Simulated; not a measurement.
**Os3Ru: a trial structure relaxed**

Where does Os3Ru go from the start given, BiF3 (D0_3) type (Fm-3m, No. 225)?

Program: an electronic-structure code. Level of theory: DFT PBE, scalar-relativistic, plane waves, PAW. These are calculated values, not measurements.

## 1. Starting point

It takes space group Fm-3m (No. 225, cubic). The conventional cell has a = 6.230 Å, b = 6.230 Å, c = 6.230 Å, α = 90.00°, β = 90.00°, γ = 90.00°. Ru (site symmetry m-3m) is surrounded by 8 Os at 2.70 Å. Os (site symmetry m-3m) has 8 Os at 2.70 Å as nearest neighbours. Os (site symmetry -43m) is surrounded by 4 Ru at 2.70 Å and 4 Os at 2.70 Å.

As a file:

```
CELL_PARAMETERS angstrom
0.00000 3.11482 3.11482
3.11482 0.00000 3.11482
3.11482 3.11482 0.00000
ATOMIC_POSITIONS crystal
Ru 0.00000 0.00000 0.00000
Os 0.50000 0.50000 0.50000
Os 0.25000 0.25000 0.25000
Os 0.75000 0.75000 0.75000
```

## 2. Probe: one point at the start

The input, input.yaml:

```yaml
crystal:
  lattice:
    - [0.0, 3.1148185053, 3.1148185053]
    - [3.1148185053, 0.0, 3.1148185053]
    - [3.1148185053, 3.1148185053, 0.0]
  atoms:
    - { symbol: Ru, position: [0.0, 0.0, 0.0] }
    - { symbol: Os, position: [0.5, 0.5, 0.5] }
    - { symbol: Os, position: [0.25, 0.25, 0.25] }
    - { symbol: Os, position: [0.75, 0.75, 0.75] }
basis:
  ecutwfc: 420
kpoints:
  mp_grid: { grid: [6, 6, 6] }
hamiltonian:
  xc: pbe
scf:
  occupations: { method: gaussian, width: 0.1 }
  lower_state_search: "off"
output:
  forces: true
  stress: true
  eigenvalues: true
```

Started as:

```bash
$ dft run input.yaml --threads 1 --pin off --max-ram 2560MiB --backend cpu --events-out ev --progress --plain --runs-dir out
```

What it wrote, cut to the lines that bear on the results:

```text
Warning: RAYON_NUM_THREADS=1 ignored (pool sized by the plan → 1); use --threads N
[...]
Pseudopotentials: kind: paw
Pseudopotential: Ru, paw, valence charge 16, recommended cutoff 420 eV (normal), Ru.paw
Pseudopotential: Os, paw, valence charge 16, recommended cutoff 420 eV (normal), Os.paw
Functional definition: PBE
[...]
Crystal: 4 atoms, lattice volume = 60.441 Å³
Basis set: ecut = 420 eV, 1243 PW (Γ), exchange–correlation on 60×60×60 points (8 copies of the dense FFT grid, shifted against one another)
Bands: 39, of which v1, the nominal top of the filled ones, is band 32 counted from 1 (31 counted from 0)
Symmetry: 48 space group operations
Space group: Fm-3m (ITA 225), of the structure as read, at distance tolerance 3.9e-5 Å
k-points: 16 of 216
[...]
SCF iter   1: F=—  HF=-40029.167484 eV  |F-HF|=—  |Δ(HF+E_count)|=         —  Δρ=1.91e-2  dr2=4.43e-1  ethr=1.77e-3  ⟨swp⟩=5.3  Hψ=2006  notcnv=0
[...]
SCF iter   7: F=-40029.146480 eV  HF=-40029.146480 eV  |F-HF|=1.37e-9  |Δ(HF+E_count)|=   8.98e-9  Δρ=2.25e-6  dr2=2.75e-9  ethr=1.56e-10  ⟨swp⟩=6.3  Hψ=2032  notcnv=0
[...]
SCF converged after 7 iterations
Free energy (F): -40029.146480 eV
[...]
E sigma→0 (E₀):  -40029.132731 eV
Entropy (-TS):   -0.027498 eV (-6.874 meV/atom)
Fermi energy:    23.163180 eV
[...]
--- Forces (eV/Å), atoms counted from 1 ---
  atom   1  Ru    -0.00000000     0.00000000     0.00000000
  atom   2  Os     0.00000000    -0.00000000     0.00000000
  atom   3  Os     0.00000000    -0.00000000     0.00000000
  atom   4  Os     0.00000000    -0.00000000    -0.00000000
[...]
--- Stress (GPa, compression-positive) ---
      -10.494569       0.000000      -0.000000
       -0.000000     -10.494569      -0.000000
       -0.000000       0.000000     -10.494569
  P = ⅓ Tr σ = -10.4946 GPa (-104.946 kbar)
--- Band table (eV; the first three rows and the last of 16) ---
[...]
```

Run time: 1.9 s. Hardware: 1 thread of Intel Xeon at 2.80GHz (Skylake/Cascade Lake), shared host; peak memory 0.4 GiB.

Read-out: pressure -10.5 GPa, largest force 0.00 eV/Å, gap on this mesh none (metal). Stress or forces are large, so a loose relaxation on a coarse mesh comes first.

## 3. Rough relaxation on the coarse mesh

Edit input.yaml of step 2 so:

```diff
@@ -23 +23,6 @@
   eigenvalues: true
+relax:
+  adjacent_minimum: "off"
+  f_tol: 0.04
+  max_steps: 70
+  cell: { stress_tol: 0.4 }
```

Started as:

```bash
$ dft run input.yaml --threads 1 --pin off --max-ram 2560MiB --backend cpu --events-out ev --progress --plain --runs-dir out
```

What it wrote:

```text
Warning: RAYON_NUM_THREADS=1 ignored (pool sized by the plan → 1); use --threads N
Engine: dft, x86_64-unknown-linux-gnu
[... 4 set-up lines as earlier in the session ...]
  parameter kappa = 0.804
  parameter beta = 0.06672455060314922
  exchange = pbe_x(kappa = kappa, mu = beta*pi^2/3)
  correlation = pbe_c(beta = beta)
Crystal: 4 atoms, lattice volume = 60.441 Å³
Basis set: ecut = 420 eV, 1243 PW (Γ), exchange–correlation on 60×60×60 points (8 copies of the dense FFT grid, shifted against one another)
Bands: 39, of which v1, the nominal top of the filled ones, is band 32 counted from 1 (31 counted from 0)
[... 2 set-up lines as earlier in the session ...]
k-points: 16 of 216
Non-local potential: Ru, projectors of the file, l = 0: 3, l = 1: 2, l = 2: 2, l = 3: 1
Non-local potential: Os, projectors of the file, l = 0: 3, l = 1: 2, l = 2: 2, l = 3: 1
PAW form: soft (Blöchl's): semilocal exchange-correlation on the pseudo side does not see the compensation charge
PAW one-centre angular grid: Ru, 590 points (default); XC on 64 Gauss nodes
PAW one-centre angular grid: Os, 590 points (default); XC on 64 Gauss nodes
Initial density: superposition of atomic densities (neutral atoms: chi_scale 0, normalization atom), corrected by the library's trained network
Initial wavefunctions: pseudopotential atomic-orbital guess
Functional: x = pbe(κ = 0.804, μ = 0.2195149727645171), c = pbe(β = 0.06672455060314922)
SCF iter   1: F=—  HF=-40029.167484 eV  |F-HF|=—  |Δ(HF+E_count)|=         —  Δρ=1.91e-2  dr2=4.43e-1  ethr=1.77e-3  ⟨swp⟩=5.3  Hψ=2006  notcnv=0
preconditioner: auto → Kerker (q_TF=auto, 2.754 Å⁻¹)  [metal: Δε(μ)=0.044 eV  Ē_g=5.233 eV  σ=0.100 eV  W_gap=0.23  n_scr=14 (ndim 8)  ℏωp=27.0 eV  f_vac=0.000  D(μ)=4.79/eV (n_scr^D=58)]
SCF iter   2: F=—  HF=-40029.151654 eV  |F-HF|=—  |Δ(HF+E_count)|=   1.58e-2  Δρ=8.75e-3  dr2=1.03e-1  ethr=6.93e-4  ⟨swp⟩=1.0  Hψ=752  notcnv=0
SCF iter   3: F=—  HF=-40029.146615 eV  |F-HF|=—  |Δ(HF+E_count)|=   5.04e-3  Δρ=1.79e-3  dr2=1.27e-3  ethr=1.61e-4  ⟨swp⟩=1.1  Hψ=611  notcnv=0
SCF iter   4: F=—  HF=-40029.146487 eV  |F-HF|=—  |Δ(HF+E_count)|=   1.28e-4  Δρ=3.29e-4  dr2=1.49e-4  ethr=1.98e-6  ⟨swp⟩=2.1  Hψ=872  notcnv=0
SCF iter   5: F=—  HF=-40029.146473 eV  |F-HF|=—  |Δ(HF+E_count)|=   1.39e-5  Δρ=1.18e-4  dr2=1.01e-5  ethr=2.33e-7  ⟨swp⟩=1.4  Hψ=637  notcnv=0
SCF iter   6: F=—  HF=-40029.146480 eV  |F-HF|=—  |Δ(HF+E_count)|=   6.72e-6  Δρ=1.34e-5  dr2=1.52e-7  ethr=1.57e-8  ⟨swp⟩=1.4  Hψ=615  notcnv=0
SCF iter   7: F=-40029.146480 eV  HF=-40029.146480 eV  |F-HF|=1.42e-9  |Δ(HF+E_count)|=   9.06e-9  Δρ=2.26e-6  dr2=2.78e-9  ethr=1.56e-10  ⟨swp⟩=6.3  Hψ=2040  notcnv=0
SCF 1 converged in 7 iterations: F = -40029.146480 eV  dr2 = 2.78e-9
relax step   1: F+E_penalty+E_count = -40029.14647961 eV  Δ(F+E_penalty+E_count) = +0.000e0 eV  max|allowed force component| = 2.891e-18 eV/Å  Δτ_max = 0.0000 Å  P = -10.495 GPa  Ω = 60.441 Å³  (7 SCF iters, dr2 threshold 1.00e-7 eV, accepted)
Crystal: 4 atoms, lattice volume = 54.056 Å³
Basis set: ecut = 420 eV, 1067 PW (Γ), exchange–correlation on 60×60×60 points (8 copies of the dense FFT grid, shifted against one another)
Initial density: handed on by an earlier stage of this run
Initial wavefunctions: those handed on with the density
iter 1 solved again at ethr=4.41e-4 eV; its pass at ethr=3.10e-3 eV (dr2=2.82e-1 eV) is discarded
SCF iter   1: F=—  HF=-40028.836829 eV  |F-HF|=—  |Δ(HF+E_count)|=         —  Δρ=1.66e-2  dr2=2.81e-1  ethr=4.41e-4  ⟨swp⟩=1.0  Hψ=2875  notcnv=0
preconditioner: auto → Kerker (q_TF=auto, 2.806 Å⁻¹)  [metal: Δε(μ)=0.035 eV  Ē_g=6.068 eV  σ=0.100 eV  W_gap=0.19  n_scr=14 (ndim 8)  ℏωp=28.6 eV  f_vac=0.000  D(μ)=5.47/eV (n_scr^D=64)]
SCF iter   2: F=—  HF=-40028.824643 eV  |F-HF|=—  |Δ(HF+E_count)|=   1.22e-2  Δρ=7.63e-3  dr2=6.49e-2  ethr=4.39e-4  ⟨swp⟩=1.0  Hψ=624  notcnv=0
SCF iter   3: F=—  HF=-40028.820911 eV  |F-HF|=—  |Δ(HF+E_count)|=   3.73e-3  Δρ=1.67e-3  dr2=1.31e-3  ethr=1.01e-4  ⟨swp⟩=1.0  Hψ=624  notcnv=0
SCF iter   4: F=—  HF=-40028.820729 eV  |F-HF|=—  |Δ(HF+E_count)|=   1.82e-4  Δρ=1.91e-4  dr2=2.79e-5  ethr=2.05e-6  ⟨swp⟩=1.5  Hψ=682  notcnv=0
SCF iter   5: F=—  HF=-40028.820737 eV  |F-HF|=—  |Δ(HF+E_count)|=   8.40e-6  Δρ=3.04e-5  dr2=3.96e-7  ethr=4.37e-8  ⟨swp⟩=1.9  Hψ=755  notcnv=0
SCF iter   6: F=-40028.820737 eV  HF=-40028.820737 eV  |F-HF|=1.52e-8  |Δ(HF+E_count)|=   6.13e-9  Δρ=7.02e-6  dr2=2.45e-8  ethr=6.19e-10  ⟨swp⟩=2.4  Hψ=2299  notcnv=0
SCF 2 converged in 6 iterations: F = -40028.820737 eV  dr2 = 2.45e-8
relax step   2: F+E_penalty+E_count = -40028.82073728 eV  Δ(F+E_penalty+E_count) = +3.257e-1 eV  max|allowed force component| = 1.185e-17 eV/Å  Δτ_max = 0.0000 Å  P = +31.395 GPa  Ω = 54.056 Å³  energy of the carried Pulay correction = +3.001e-3 eV  (6 SCF iters, dr2 threshold 4.00e-7 eV, rejected (line search))
Crystal: 4 atoms, lattice volume = 58.704 Å³
Basis set: ecut = 420 eV, 1139 PW (Γ), exchange–correlation on 60×60×60 points (8 copies of the dense FFT grid, shifted against one another)
iter 1 solved again at ethr=3.40e-4 eV; its pass at ethr=3.10e-3 eV (dr2=2.18e-1 eV) is discarded
SCF iter   1: F=—  HF=-40029.225605 eV  |F-HF|=—  |Δ(HF+E_count)|=         —  Δρ=1.38e-2  dr2=2.18e-1  ethr=3.40e-4  ⟨swp⟩=1.0  Hψ=2556  notcnv=0
preconditioner: auto → Kerker (q_TF=auto, 2.768 Å⁻¹)  [metal: Δε(μ)=0.052 eV  Ē_g=5.426 eV  σ=0.100 eV  W_gap=0.28  n_scr=14 (ndim 8)  ℏωp=27.4 eV  f_vac=0.000  D(μ)=4.63/eV (n_scr^D=58)]
SCF iter   2: F=—  HF=-40029.216742 eV  |F-HF|=—  |Δ(HF+E_count)|=   8.86e-3  Δρ=6.02e-3  dr2=4.66e-2  ethr=3.40e-4  ⟨swp⟩=1.0  Hψ=624  notcnv=0
SCF iter   3: F=—  HF=-40029.214302 eV  |F-HF|=—  |Δ(HF+E_count)|=   2.44e-3  Δρ=1.41e-3  dr2=1.01e-3  ethr=7.27e-5  ⟨swp⟩=1.0  Hψ=624  notcnv=0
SCF iter   4: F=—  HF=-40029.214166 eV  |F-HF|=—  |Δ(HF+E_count)|=   1.36e-4  Δρ=1.76e-4  dr2=8.39e-6  ethr=1.58e-6  ⟨swp⟩=2.1  Hψ=792  notcnv=0
SCF iter   5: F=—  HF=-40029.214163 eV  |F-HF|=—  |Δ(HF+E_count)|=   2.66e-6  Δρ=8.99e-5  dr2=8.20e-6  ethr=1.31e-8  ⟨swp⟩=2.0  Hψ=1083  notcnv=0
SCF iter   6: F=—  HF=-40029.214163 eV  |F-HF|=—  |Δ(HF+E_count)|=   4.32e-7  Δρ=1.92e-5  dr2=2.37e-7  ethr=1.28e-8  ⟨swp⟩=1.0  Hψ=624  notcnv=0
SCF iter   7: F=—  HF=-40029.214164 eV  |F-HF|=—  |Δ(HF+E_count)|=   1.24e-6  Δρ=2.88e-6  dr2=2.33e-9  ethr=4.00e-12  ⟨swp⟩=3.9  Hψ=2447  notcnv=0
SCF iter   8: F=-40029.214164 eV  HF=-40029.214164 eV  |F-HF|=7.28e-12  |Δ(HF+E_count)|=  2.11e-10  Δρ=4.09e-7  dr2=2.40e-11  ethr=3.64e-12  ⟨swp⟩=2.8  Hψ=1847  notcnv=0
SCF 3 converged in 8 iterations: F = -40029.214164 eV  dr2 = 2.40e-11
relax step   3: F+E_penalty+E_count = -40029.21416376 eV  Δ(F+E_penalty+E_count) = -6.768e-2 eV  max|allowed force component| = 9.541e-18 eV/Å  Δτ_max = 0.0000 Å  P = -1.591 GPa  Ω = 58.704 Å³  energy of the carried Pulay correction = +7.844e-4 eV  (8 SCF iters, accepted)
Crystal: 4 atoms, lattice volume = 58.427 Å³
iter 1 solved again at ethr=1.12e-6 eV; its pass at ethr=3.10e-3 eV (dr2=7.14e-4 eV) is discarded
SCF iter   1: F=—  HF=-40029.215730 eV  |F-HF|=—  |Δ(HF+E_count)|=         —  Δρ=7.80e-4  dr2=6.86e-4  ethr=1.12e-6  ⟨swp⟩=2.1  Hψ=2293  notcnv=0
preconditioner: auto → Kerker (q_TF=auto, 2.770 Å⁻¹)  [metal: Δε(μ)=0.010 eV  Ē_g=5.465 eV  σ=0.100 eV  W_gap=0.06  n_scr=14 (ndim 8)  ℏωp=27.5 eV  f_vac=0.000  D(μ)=5.38/eV (n_scr^D=64)]
SCF iter   2: F=—  HF=-40029.215701 eV  |F-HF|=—  |Δ(HF+E_count)|=   2.85e-5  Δρ=3.47e-4  dr2=1.51e-4  ethr=1.07e-6  ⟨swp⟩=1.0  Hψ=624  notcnv=0
SCF iter   3: F=—  HF=-40029.215693 eV  |F-HF|=—  |Δ(HF+E_count)|=   7.80e-6  Δρ=7.89e-5  dr2=3.42e-6  ethr=2.36e-7  ⟨swp⟩=1.0  Hψ=624  notcnv=0
iter 4 did not close the SCF: its close was put off for the readings that it lacked (scf_convergence_deferred on its scf_iter line)
SCF iter   4: F=-40029.215693 eV  HF=-40029.215693 eV  |F-HF|=3.67e-8  |Δ(HF+E_count)|=   4.31e-7  Δρ=8.32e-6  dr2=5.65e-8  ethr=5.34e-9  ⟨swp⟩=1.1  Hψ=640  notcnv=0
iter 5 did not close the SCF: its close was put off for the readings that it lacked (scf_convergence_deferred on its scf_iter line)
SCF iter   5: F=-40029.215693 eV  HF=-40029.215693 eV  |F-HF|=5.53e-10  |Δ(HF+E_count)|=  8.44e-10  Δρ=1.43e-6  dr2=1.18e-9  ethr=8.83e-11  ⟨swp⟩=2.2  Hψ=912  notcnv=0
SCF iter   6: F=-40029.215693 eV  HF=-40029.215693 eV  |F-HF|=3.64e-11  |Δ(HF+E_count)|=  8.73e-11  Δρ=4.32e-7  dr2=8.75e-11  ethr=1.84e-12  ⟨swp⟩=1.0  Hψ=1744  notcnv=0
SCF 4 converged in 6 iterations: F = -40029.215693 eV  dr2 = 8.75e-11
relax step   4: F+E_penalty+E_count = -40029.21569283 eV  Δ(F+E_penalty+E_count) = -1.529e-3 eV  max|allowed force component| = 6.650e-18 eV/Å  Δτ_max = 0.0000 Å  P = -0.021 GPa  Ω = 58.427 Å³  energy of the carried Pulay correction = +9.118e-4 eV  (6 SCF iters, dr2 threshold 4.00e-7 eV, accepted)
Initial wavefunctions: pseudopotential atomic-orbital guess (no wavefunctions were taken with the density)
iter 1 solved again at ethr=3.11e-8 eV; its pass at ethr=3.10e-3 eV (dr2=1.99e-5 eV) is discarded
SCF iter   1: F=—  HF=-40029.214577 eV  |F-HF|=—  |Δ(HF+E_count)|=         —  Δρ=1.13e-4  dr2=1.20e-6  ethr=3.11e-8  ⟨swp⟩=3.0  Hψ=3791  notcnv=0
preconditioner: auto → Kerker (q_TF=auto, 2.770 Å⁻¹)  [metal: Δε(μ)=0.012 eV  Ē_g=5.465 eV  σ=0.100 eV  W_gap=0.07  n_scr=14 (ndim 8)  ℏωp=27.5 eV  f_vac=0.000  D(μ)=5.35/eV (n_scr^D=58)]
SCF iter   2: F=—  HF=-40029.214577 eV  |F-HF|=—  |Δ(HF+E_count)|=   2.17e-9  Δρ=6.00e-5  dr2=3.24e-7  ethr=1.87e-9  ⟨swp⟩=1.0  Hψ=624  notcnv=0
iter 3 did not close the SCF: its close was put off for the readings that it lacked (scf_convergence_deferred on its scf_iter line)
SCF iter   3: F=-40029.214577 eV  HF=-40029.214577 eV  |F-HF|=5.75e-10  |Δ(HF+E_count)|=   4.57e-8  Δρ=3.25e-6  dr2=2.47e-9  ethr=5.06e-10  ⟨swp⟩=2.9  Hψ=1131  notcnv=0
iter 4 did not close the SCF: its close was put off for the readings that it lacked (scf_convergence_deferred on its scf_iter line)
SCF iter   4: F=-40029.214577 eV  HF=-40029.214577 eV  |F-HF|=1.24e-10  |Δ(HF+E_count)|=  7.57e-10  Δρ=5.96e-7  dr2=2.18e-10  ethr=3.86e-12  ⟨swp⟩=2.7  Hψ=1057  notcnv=0
iter 5 did not close the SCF: its close was put off for the readings that it lacked (scf_convergence_deferred on its scf_iter line)
SCF iter   5: F=-40029.214577 eV  HF=-40029.214577 eV  |F-HF|=0.00e0  |Δ(HF+E_count)|=  7.28e-12  Δρ=1.34e-7  dr2=1.29e-11  ethr=1.00e-12  ⟨swp⟩=1.0  Hψ=624  notcnv=0
SCF iter   6: F=-40029.214577 eV  HF=-40029.214577 eV  |F-HF|=1.46e-11  |Δ(HF+E_count)|=  7.28e-12  Δρ=1.97e-8  dr2=2.97e-13  ethr=1.00e-12  ⟨swp⟩=1.2  Hψ=1315  notcnv=0
SCF 5 converged in 6 iterations: F = -40029.214577 eV  dr2 = 2.97e-13
relax step   5: F+E_penalty+E_count = -40029.21457665 eV  Δ(F+E_penalty+E_count) = +1.116e-3 eV  max|allowed force component| = 9.541e-18 eV/Å  Δτ_max = 0.0000 Å  P = +0.005 GPa  Ω = 58.427 Å³  stress off target by 4.85e-3 GPa  SCF on the basis re-selected at this cell (its energy is not comparable with the rows above)  (6 SCF iters)
basis re-selected at this cell: Δ(F+E_penalty+E_count) = +1.116e-3 eV, ΔP = +0.026 GPa vs the last step (what re-selecting the basis moved, of the pressure what is left beyond the Pulay correction that the steps carried, after the strain that the cell walked since its last selection, with what the two solves' SCF thresholds leave and, on support functions, any second-order correction that the steps lacked; it is no measure of the basis error at this ecutwfc). This SCF's stress stands 4.85e-3 GPa from its target on what of the cell is left free (relax.cell.stress_tol is 4.00e-1 GPa) and its largest allowed force component is 9.54e-18 eV/Å (relax.f_tol is 4.00e-2 eV/Å): within both
SCF converged after 6 iterations
Free energy (F): -40029.214577 eV
Harris-Foulkes:  -40029.214577 eV  (|F-HF|=1.46e-11)
Internal energy: -40029.187844 eV  (E = F + TS)
E sigma→0 (E₀):  -40029.201210 eV
Entropy (-TS):   -0.026733 eV (-6.683 meV/atom)
Fermi energy:    24.146193 eV
--- Per-component energies (eV) ---
  E_band       = -324.348937
  E_kinetic    = 2199.388941
  E_local      = -3817.429248  (includes V_loc(G=0)·N_el)
  E_nonlocal   = 338.573262
  E_hartree    = 1447.104830
  E_xc         = -988.713236
  E_vxc        = -1088.717376  (∫ρ·V_xc dr)
  E_paw        = -30496.371025  (= ΣΔE_a)
  E_vpaw       = -850.373815  (= ΣTr[D̂ρ^β])
  E_aug_tail   = -0.000372  (compensation charges beyond the density's cutoff)
  E_ewald      = -8711.740998
  E_smearing   = -0.026733  (= −TS)
  E_closure    = 0.000000  (closes the sum)
  Σ components = -40029.214577   (vs F -40029.214577, Δ=0.00e0)
--- Forces (eV/Å), atoms counted from 1 ---
  atom   1  Ru    -0.00000000     0.00000000    -0.00000000
  atom   2  Os     0.00000000    -0.00000000    -0.00000000
  atom   3  Os     0.00000000     0.00000000     0.00000000
  atom   4  Os    -0.00000000    -0.00000000    -0.00000000
  max |Σ_I F_I| component: 4.63e-18 eV/Å
--- Stress (GPa, compression-positive) ---
        0.004846       0.000000      -0.000000
       -0.000000       0.004846       0.000000
       -0.000000       0.000000       0.004846
  P = ⅓ Tr σ = 0.0048 GPa (0.048 kbar)
--- Band table (eV; the first three rows and the last of 16) ---
  k-point 0: bands = ["-62.5967", "-62.3474", "-62.3445", "-48.7734", "-22.1458", "-22.1458", "-22.1458", "-21.8555", "-21.8555", "-21.8555", "-21.6065", "-21.6065", "-21.6065", "-18.7835", "-18.7835", "-18.7835", "14.0236", "17.2514", "17.2514", "19.7693", "19.7693", "19.7693", "19.8067", "19.8067", "19.8067", "21.0485", "21.0485", "21.0485", "24.0661", "24.0661", "24.6073", "24.6073", "24.9671", "24.9671", "26.3456", "26.3456", "26.3456", "30.0593", "31.2168"]
  k-point 1: bands = ["-62.5942", "-62.3488", "-62.3456", "-48.7736", "-22.1628", "-22.1628", "-22.1585", "-21.8426", "-21.8426", "-21.8190", "-21.6289", "-21.6032", "-21.6032", "-18.7864", "-18.7820", "-18.7820", "14.4927", "17.5570", "17.5570", "18.8423", "19.4139", "19.4139", "20.1332", "20.1717", "20.1717", "20.8790", "20.8790", "21.5456", "23.9405", "23.9405", "24.5349", "24.5349", "24.5746", "24.8357", "24.8357", "25.9934", "25.9934", "30.4608", "31.3735"]
  k-point 2: bands = ["-62.5892", "-62.3515", "-62.3480", "-48.7739", "-22.1923", "-22.1923", "-22.1609", "-21.8227", "-21.8227", "-21.7625", "-21.6823", "-21.5953", "-21.5953", "-18.7898", "-18.7791", "-18.7791", "15.7354", "18.3833", "18.3833", "18.5364", "19.1761", "19.3372", "19.3372", "20.1332", "20.1332", "20.3751", "20.3751", "21.6948", "23.0782", "23.8693", "23.8693", "24.3799", "24.3799", "24.5516", "24.5516", "25.2906", "25.2906", "28.5726", "31.5525"]
  k-point 15: bands = ["-62.5833", "-62.3541", "-62.3513", "-48.7742", "-22.2818", "-22.2333", "-22.0988", "-21.8987", "-21.7145", "-21.7070", "-21.6745", "-21.6229", "-21.5982", "-18.7950", "-18.7766", "-18.7682", "17.1555", "17.3047", "17.7954", "18.2471", "19.4632", "19.4824", "20.1203", "20.2424", "20.6354", "20.6694", "21.9331", "22.0096", "22.6281", "22.6916", "23.6427", "23.6680", "24.6676", "24.7809", "25.4891", "25.7095", "25.7732", "25.8643", "26.3825"]
--- Relaxed structure (4 steps of the walk, 3 accepted, 1 SCFs on fresh bases) ---
  F+E_penalty+E_count = -40029.21457665 eV   max|allowed force component| = 9.541e-18 eV/Å   (the final SCF, on the basis selected at the relaxed cell)
  cell:  # Å, volume = 58.4265 Å³
    - [-2.8741081766051653e-34, 3.0798298306376415, 3.0798298306376415]
    - [3.0798298306376415, -7.165377991259748e-36, 3.0798298306376415]
    - [3.0798298306376415, 3.0798298306376415, -7.643058049343385e-35]
  atoms:
    - { symbol: Ru, position: [-2.6983224204165497e-37, 1.704534675834231e-37, 2.8744367042665807e-37] }
    - { symbol: Os, position: [0.5, 0.5, 0.5] }
    - { symbol: Os, position: [0.25, 0.25, 0.25] }
    - { symbol: Os, position: [0.75, 0.75, 0.75] }
```

Run time: 8.7 s. Hardware: 1 thread of Intel Xeon at 2.80GHz (Skylake/Cascade Lake), shared host; peak memory 0.42 GiB.

The steps of the relaxation:

| step | E - E(step 1) (eV/cell) | largest force component (eV/Å) | pressure (GPa) | volume (Å³) |
| --- | --- | --- | --- | --- |
| 1 | 0.0000 | 0.0000 | -10.49 | 60.44 |
| 2 | 0.3257 | 0.0000 | 31.39 | 54.06 |
| 3 | -0.0677 | 0.0000 | -1.59 | 58.70 |
| 4 | -0.0692 | 0.0000 | -0.02 | 58.43 |
| 5 | -0.0681 | 0.0000 | 0.00 | 58.43 |

Step 1 is the start. Step 5 repeats the geometry before it on a plane-wave basis chosen anew for that cell, so its energy need not be comparable with the rows above. Step 2 was tried and not accepted.

Lengths and angles in the start's conventional setting:

|  | before | after | change |
| --- | --- | --- | --- |
| a (Å) | 6.230 | 6.160 | -1.1 % |
| b (Å) | 6.230 | 6.160 | -1.1 % |
| c (Å) | 6.230 | 6.160 | -1.1 % |
| volume (Å³/atom) | 15.11 | 14.61 | -3.3 % |
| shortest distance (Å) | 2.698 | 2.667 | -1.1 % |
| space group (0.01 Å) | Fm-3m | Fm-3m | same |

Forces and stress were held to the start's 48 operations: a distortion of lower symmetry was not tested.

(Part 1 of 2 ends here.)
